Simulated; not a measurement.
# Al2O2F: the cost of one run

Program: an electronic-structure code. Level of theory: DFT PBE+D3(BJ), scalar-relativistic, plane waves, PAW. These are calculated values, not measurements.

26 further runs of the same task are left out: 1 that didn't finish, 25 set aside as unsound or not needed.

## 1. The starting structure

The structure is hexagonal, space group P-6m2 (No. 187). The conventional cell has a = 2.951 Å, b = 2.951 Å, c = 34.000 Å, α = 90.00°, β = 90.00°, γ = 120.00°. Al (site symmetry 3m) is surrounded by 3 O at 1.83 Å. O (site symmetry 3m) has 3 Al at 1.83 Å as nearest neighbours.

Coordinates:

```cif
data_structure
_symmetry_space_group_name_H-M 'P-6m2'
_symmetry_Int_Tables_number 187
_cell_length_a 2.9513
_cell_length_b 2.9513
_cell_length_c 34.0000
_cell_angle_alpha 90.000
_cell_angle_beta 90.000
_cell_angle_gamma 120.000
_cell_volume 256.47
loop_
_atom_site_label
_atom_site_type_symbol
_atom_site_symmetry_multiplicity
_atom_site_Wyckoff_symbol
_atom_site_fract_x
_atom_site_fract_y
_atom_site_fract_z
_atom_site_occupancy
Al1 Al 2 g 0.00000 0.00000 0.53834 1
O1 O 2 h 0.33333 0.66667 0.55795 1
```

This sheet was relaxed beforehand with the same method; its gap on the mesh is 1.27 eV.

## 3. Setting up the map

Atoms count from 1 in the order of the input.

F is moved along a line over the surface and along the normal, above a rigid substrate.

First coordinate, position of F5 along the long diagonal of the hexagonal surface cell, from above O3: 9 values from 0.00 to 4.54 Å, periodic. Second coordinate, height of F5 above the plane of O3: 8 values from −0.30 to 2.99 Å.

Nothing else is relaxed. Points are written as (first, second).

(The set-up runs are not shown.)

## 4. The run at (1.14 Å, 2.29 Å)

File input.yaml:

```yaml
crystal:
  lattice:
    - [2.9513112036, 0.0, 0.0]
    - [-1.4756556018, 2.5559104768, 0.0]
    - [0.0, 0.0, 20.9406266152]
  atoms:
    - { symbol: Al, position: [0.0, 0.0, 0.3473633785] }
    - { symbol: Al, position: [0.0, 0.0, 0.2228500557] }
    - { symbol: O, position: [0.3333333333, 0.6666666667, 0.3791971826] }
    - { symbol: O, position: [0.3333333333, 0.6666666667, 0.1910162515] }
    - { symbol: F, position: [0.5555555556, 0.4444444444, 0.4885539866], spin: 1.0 }
basis:
  ecutwfc: 420
kpoints:
  mp_grid: { grid: [9, 9, 1] }
hamiltonian:
  xc: pbe
  pseudopotentials: { kind: paw, paw: { folder: soft_1 } }
  dispersion: d3bj
scf:
  occupations: { method: gaussian, width: 0.05 }
output:
  forces: true
  eigenvalues: true
  populations: true
magnetization:
  spin_polarized: true
efield:
  axis: 3
  dipole_correction: true
  ramp_width: 0.04
```

On the command line:

```sh
> dft run input.yaml --threads 1 --pin off --max-ram 3072MiB --backend cpu --events-out ev --progress --plain --runs-dir out
```

Q: Estimate wall time and peak memory on 1 thread of Arm Neoverse V2, shared host.

About 40 s, with a peak of 0.4 GiB.
